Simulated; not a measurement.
CH4ClFGe, SMILES F[CH2][GeH2][Cl], vertical energies of changing the electron count

Computed with an electronic-structure code, Python API.

The cells in order, each with its output:

In [1]:
```python
import dft as az
from ase import Atoms
```

In [2]:
```python
def single_point(molecule, charge=0, unpaired=0):
    calc = (
        molecule.calculation()
        .basis(gaussian='def2-SVPD')
        .functional('pbe', dispersion='d3bj')
    )
    if charge:
        calc = calc.charge(charge)
    if unpaired:
        calc = calc.spin('collinear', total=unpaired)
    report = calc.run(threads=1).report
    if report['published_state_doubts']:
        print('  doubts:', report['published_state_doubts'])
    return report['free_energy_ev']
```

In [3]:
```python
atoms = Atoms(['F', 'C', 'Ge', 'Cl', 'H', 'H', 'H', 'H'], positions=[
    [-1.3783, 0.3372, 1.2808],
    [-0.475, 0.8431, 0.3848],
    [0.5083, -0.6543, -0.3356],
    [-0.7234, -1.9884, -1.3703],
    [-0.9659, 1.3751, -0.4665],
    [0.2157, 1.5541, 0.9125],
    [1.6461, -0.13, -1.3004],
    [1.2647, -1.394, 0.839],
])
geometry = az.Crystal.molecule_from_ase(atoms)

# total-energy differences at one geometry
parent = single_point(geometry, 0, 0)
cation = single_point(geometry, 1, 1)
print(f'E(N)   = {parent:.5f} eV')
print(f'E(N-1) = {cation:.5f} eV  (1 unpaired)')
print(f'vertical ionisation energy {cation - parent:.3f} eV')
```
```text
E(N)   = -72829.36154 eV
E(N-1) = -72819.13728 eV  (1 unpaired)
vertical ionisation energy 10.224 eV
```

At this unrelaxed geometry removing an electron costs 10.22 eV.

What to keep in mind:
- Total energies depend on the basis set; only differences at equal settings carry meaning.
- The geometry is a force-field or estimated start, not a minimum of this method, and the basis set is short of its limit. All parts are taken at fixed geometry, without zero-point energy. At an unrelaxed start these energies can be a whole eV from those at the minimum, and a small affinity can change sign.
- Finished in 21 s on 1 thread of Arm Neoverse V1, on a shared host, peak memory 0.36 GiB.
